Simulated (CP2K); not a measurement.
# C3H7I (1-iodopropane) at HF/STO-3G

What is the energy change on altering one bond length of C3H7I (1-iodopropane) at HF/STO-3G? 

The calculation is run with CP2K 2026.2.

2 further runs of the same task are left out: 2 that didn't finish.

### 1 The structure to begin with

C3H7I: 11 atoms, total charge 0, spin state singlet. As SMILES, `CCCI`. The coordinates come from a PBE0-D4/def2-TZVP relaxation. This is one conformer, not always the lowest.

Bond lengths: C1–C2 1.517 Å, C2–C3 1.510 Å, C3–I4 2.153 Å, C1–H5 1.092 Å, C1–H6 1.092 Å, C1–H7 1.094 Å, C2–H8 1.094 Å, C2–H9 1.098 Å, C3–H10 1.089 Å, C3–H11 1.087 Å. Some angles: C1–C2–C3 114.5°, C2–C3–I4 113.1°, C1–C2–H8 110.4°, C1–C2–H9 109.5°, C3–C2–H8 109.5°, C3–C2–H9 106.4°, C2–C1–H5 110.9°, C2–C1–H6 111.1°, C2–C1–H7 111.1°, C2–C3–H10 112.4°.

### 2 The energy at HF/STO-3G

The input, molecule.xyz:

```xyz
11

C     -0.125200     1.299500    -0.133500
C      0.263600    -0.096100    -0.582400
C      0.133400    -1.155500     0.486200
I     -1.903200    -1.498100     1.094200
H      0.037200     2.024800    -0.933000
H     -1.178800     1.342200     0.150800
H      0.467000     1.614400     0.730200
H     -0.318100    -0.389200    -1.461100
H      1.316300    -0.099900    -0.895100
H      0.654300    -0.885400     1.403800
H      0.478900    -2.129600     0.148100
```

The input, run.inp:

```
&FORCE_EVAL
   METHOD Quickstep
   &DFT
      BASIS_SET_FILE_NAME ./sto_3g.basis
      POTENTIAL_FILE_NAME POTENTIAL
      &QS
         METHOD GAPW
         EPS_DEFAULT 1.0E-10
      &END QS
      # real-space grids
      &MGRID
         CUTOFF 280
         REL_CUTOFF 50
         NGRIDS 4
      &END MGRID
      # isolated system
      &POISSON
         PERIODIC NONE
         POISSON_SOLVER MULTIPOLE
      &END POISSON
      &SCF
         SCF_GUESS ATOMIC
         EPS_SCF 1.0E-07
         MAX_SCF 80
         ADDED_MOS 10
         &DIAGONALIZATION
            ALGORITHM STANDARD
         &END DIAGONALIZATION
         &MIXING
            METHOD DIRECT_P_MIXING
            ALPHA 0.4
         &END MIXING
      &END SCF
      &XC
         &XC_FUNCTIONAL NONE
         &END XC_FUNCTIONAL
         # exact exchange
         &HF
            FRACTION 1
            &SCREENING
               EPS_SCHWARZ 1.0E-10
            &END SCREENING
            &MEMORY
               MAX_MEMORY 1050
            &END MEMORY
         &END HF
      &END XC
      &PRINT
         &MOMENTS
            PERIODIC F
            REFERENCE COM
            MAX_MOMENT 1
         &END MOMENTS
         &MO ON
            ENERGIES T
            OCCUPATION_NUMBERS T
            NDIGITS 6
            &EACH
               QS_SCF 0
            &END EACH
            ADD_LAST NUMERIC
         &END MO
         &LOWDIN ON
         &END LOWDIN
         &HIRSHFELD OFF
         &END HIRSHFELD
         &MO_MOLDEN ON
            NDIGITS 8
         &END MO_MOLDEN
      &END PRINT
   &END DFT
   # atoms, cell and kinds
   &SUBSYS
      &CELL
         ABC 10.2 11.2 9.9
         PERIODIC NONE
      &END CELL
      &TOPOLOGY
         COORD_FILE_NAME molecule.xyz
         COORD_FILE_FORMAT XYZ
         &CENTER_COORDINATES
         &END CENTER_COORDINATES
      &END TOPOLOGY
      &KIND C
         BASIS_SET STO-3G
         POTENTIAL ALL
         LEBEDEV_GRID 194
         RADIAL_GRID 100
      &END KIND
      &KIND I
         BASIS_SET STO-3G
         POTENTIAL ALL
         LEBEDEV_GRID 194
         RADIAL_GRID 100
      &END KIND
      &KIND H
         BASIS_SET STO-3G
         POTENTIAL ALL
         LEBEDEV_GRID 194
         RADIAL_GRID 100
      &END KIND
   &END SUBSYS
&END FORCE_EVAL

&GLOBAL
   PROJECT_NAME run
   RUN_TYPE ENERGY
   PRINT_LEVEL MEDIUM
&END GLOBAL
```

The run is started by

```console
$ OMP_NUM_THREADS=1 cp2k.psmp run.inp > run.out
```

What it wrote:

```text
CP2K| version string:                                       CP2K version 2026.2
[...]
 GLOBAL| Method name                                                        CP2K
[...]
 GLOBAL| Run type                                                         ENERGY
[...]
 DFT| Spin restricted Kohn-Sham (RKS) calculation                            RKS
 DFT| Multiplicity                                                             1
[...]
 DFT| Charge                                                                   0
[...]
 QS| Method:                                                                GAPW
[...]
 QS| Density cutoff [a.u.]:                                                140.0
[...]
 QS| Relative density cutoff [a.u.]:                                        25.0
[...]
                             - Atoms:                                         11
[...]
                             - Spherical basis functions:                     49
[...]
 Number of electrons:                                                         78
[...]
     1 P_Mix/Diag. 0.40E+00    2.6     1.15003659     -6966.2101864051 -6.97E+03
[...]
    16 DIIS/Diag.  0.68E-07    0.3     0.00000005     -6966.9983608846  6.37E-12
  *** SCF run converged in    16 steps ***
[...]
  Overlap energy of the core charge distribution:               0.00000598432335
  Self energy of the core charge distribution:              -1682.02009775488705
  Core Hamiltonian energy:                                  -5969.46695126377654
  Hartree energy:                                             434.01670863925409
  Exchange-correlation energy:                                  0.00000000000000
  Hartree-Fock Exchange energy:                              -192.47294057789981
[...]
                     Mulliken Population Analysis
 #  Atom  Element  Kind  Atomic population                           Net charge
       1     C        1          6.176217                             -0.176217
       2     C        1          6.093276                             -0.093276
       3     C        1          6.168776                             -0.168776
       4     I        2         53.038461                             -0.038461
       5     H        3          0.936639                              0.063361
       6     H        3          0.933898                              0.066102
       7     H        3          0.941627                              0.058373
       8     H        3          0.934982                              0.065018
       9     H        3          0.937096                              0.062904
      10     H        3          0.920418                              0.079582
      11     H        3          0.918612                              0.081388
 # Total charge                             78.000000                 -0.000000
[...]
  Dipole moment [Debye]
    X=  0.1971434E+01 Y=  0.4859477E+00 Z= -0.7082730E+00  Total=      2.1504297
 ENERGY| Total FORCE_EVAL ( QS ) energy [hartree]          -6966.998360884560498
[...]
```

It took 8.4 s on 1 thread of Arm Neoverse V1, shared host; peak memory 0.58 GiB.

### 3 The distorted shape

The input, molecule.inp:

```
&FORCE_EVAL
  METHOD QUICKSTEP
  &DFT
    BASIS_SET_FILE_NAME ./sto_3g.basis
    POTENTIAL_FILE_NAME POTENTIAL
    ! Quickstep
    &QS
      METHOD GAPW
      EPS_DEFAULT 1.0E-10
    &END QS
    ! real-space grids
    &MGRID
      CUTOFF 280
      REL_CUTOFF 50
      NGRIDS 4
    &END MGRID
    &POISSON
      PERIODIC NONE
      POISSON_SOLVER MULTIPOLE
    &END POISSON
    ! self-consistent field
    &SCF
      SCF_GUESS ATOMIC
      EPS_SCF 1.0E-07
      MAX_SCF 150
      ADDED_MOS 10
      &DIAGONALIZATION
        ALGORITHM STANDARD
      &END DIAGONALIZATION
      &MIXING
        METHOD DIRECT_P_MIXING
        ALPHA 0.4
      &END MIXING
    &END SCF
    ! functional
    &XC
      &XC_FUNCTIONAL NONE
      &END XC_FUNCTIONAL
      ! exact exchange
      &HF
        FRACTION 1
        &SCREENING
          EPS_SCHWARZ 1.0E-10
        &END SCREENING
        &MEMORY
          MAX_MEMORY 1050
        &END MEMORY
      &END HF
    &END XC
    &PRINT
      &MOMENTS
        PERIODIC F
        REFERENCE COM
        MAX_MOMENT 1
      &END MOMENTS
      &MO ON
        ENERGIES T
        OCCUPATION_NUMBERS T
        NDIGITS 6
        &EACH
          QS_SCF 0
        &END EACH
        ADD_LAST NUMERIC
      &END MO
      &LOWDIN ON
      &END LOWDIN
      &HIRSHFELD OFF
      &END HIRSHFELD
    &END PRINT
  &END DFT
  ! atoms, cell and kinds
  &SUBSYS
    &CELL
      ABC 10.2 11.4 9.9
      PERIODIC NONE
    &END CELL
    &COORD
      C      5.268250     7.198020     4.845150
      C      5.657050     5.802420     4.396250
      C      5.526850     4.743020     5.464850
      I      3.490250     4.400420     6.072850
      H      5.430650     7.923320     4.045650
      H      4.214650     7.240720     5.129450
      H      5.860450     7.512920     5.708850
      H      5.075350     5.509320     3.517550
      H      6.709750     5.798620     4.083550
      H      6.047750     5.013120     6.382450
      H      5.976004     3.476680     5.025316
    &END COORD
    &KIND C
      BASIS_SET STO-3G
      POTENTIAL ALL
      LEBEDEV_GRID 194
      RADIAL_GRID 100
    &END KIND
    &KIND I
      BASIS_SET STO-3G
      POTENTIAL ALL
      LEBEDEV_GRID 194
      RADIAL_GRID 100
    &END KIND
    &KIND H
      BASIS_SET STO-3G
      POTENTIAL ALL
      LEBEDEV_GRID 194
      RADIAL_GRID 100
    &END KIND
  &END SUBSYS
&END FORCE_EVAL

&GLOBAL
  PROJECT molecule
  RUN_TYPE ENERGY
  PRINT_LEVEL MEDIUM
&END GLOBAL
```

The run is started by

```console
$ OMP_NUM_THREADS=1 cp2k.psmp molecule.inp > molecule.out
```

What it wrote (excerpt; [...] marks lines left out):

```text
CP2K| version string:                                       CP2K version 2026.2
[...]
 GLOBAL| Method name                                                        CP2K
[...]
 GLOBAL| Run type                                                         ENERGY
[...]
 DFT| Spin restricted Kohn-Sham (RKS) calculation                            RKS
 DFT| Multiplicity                                                             1
[...]
 DFT| Charge                                                                   0
[...]
 QS| Method:                                                                GAPW
[...]
 QS| Density cutoff [a.u.]:                                                140.0
[...]
 QS| Relative density cutoff [a.u.]:                                        25.0
[...]
                             - Atoms:                                         11
[...]
                             - Spherical basis functions:                     49
[...]
 Number of electrons:                                                         78
[...]
     1 P_Mix/Diag. 0.40E+00    2.6     1.15142688     -6966.0061489563 -6.97E+03
[...]
    15 DIIS/Diag.  0.90E-07    0.3     0.00000007     -6966.9413116067 -9.09E-12
  *** SCF run converged in    15 steps ***
[...]
  Overlap energy of the core charge distribution:               0.00000504707854
  Self energy of the core charge distribution:              -1682.02009775488705
  Core Hamiltonian energy:                                  -5969.58403647871000
  Hartree energy:                                             434.12302433145982
  Exchange-correlation energy:                                  0.00000000000000
  Hartree-Fock Exchange energy:                              -192.39350172981187
[...]
                     Mulliken Population Analysis
 #  Atom  Element  Kind  Atomic population                           Net charge
       1     C        1          6.176633                             -0.176633
       2     C        1          6.099627                             -0.099627
       3     C        1          6.117121                             -0.117121
       4     I        2         53.039863                             -0.039863
[...]
  Dipole moment [Debye]
    X=  0.1940924E+01 Y=  0.5997756E+00 Z= -0.7041448E+00  Total=      2.1500548
 ENERGY| Total FORCE_EVAL ( QS ) energy [hartree]          -6966.941311606678028
[...]
```

Run time: 8.1 s. Hardware: 1 thread of Arm Neoverse V1, shared host; peak memory 0.58 GiB.

### 4 Summary of results

At HF/STO-3G:

```
                                                          quantity           value
                                         first shape: total energy  -6966.99836 Eh
                                        first shape: dipole moment          2.15 D
                                          first shape: HOMO energy        -7.25 eV
                                          first shape: LUMO energy         8.20 eV
                                        first shape: HOMO–LUMO gap        15.45 eV
                                     distorted shape: total energy  -6966.94131 Eh
                                    distorted shape: dipole moment          2.15 D
                                      distorted shape: HOMO energy        -7.17 eV
                                      distorted shape: LUMO energy         8.21 eV
                                    distorted shape: HOMO–LUMO gap        15.38 eV
energy change with the C3–H11 bond stretched from 1.087 to 1.414 Å        1.552 eV
```

In words: With the C3–H11 bond stretched from 1.087 to 1.414 Å the energy rises by 1.55 eV (150 kJ/mol). The first shape isn't relaxed at this level, so the change isn't measured from a minimum. The minimal basis adds a large error of its own. Relativity is left out (first shape) although the molecule holds a heavy atom. Relativity is left out (distorted shape) although the molecule holds a heavy atom.
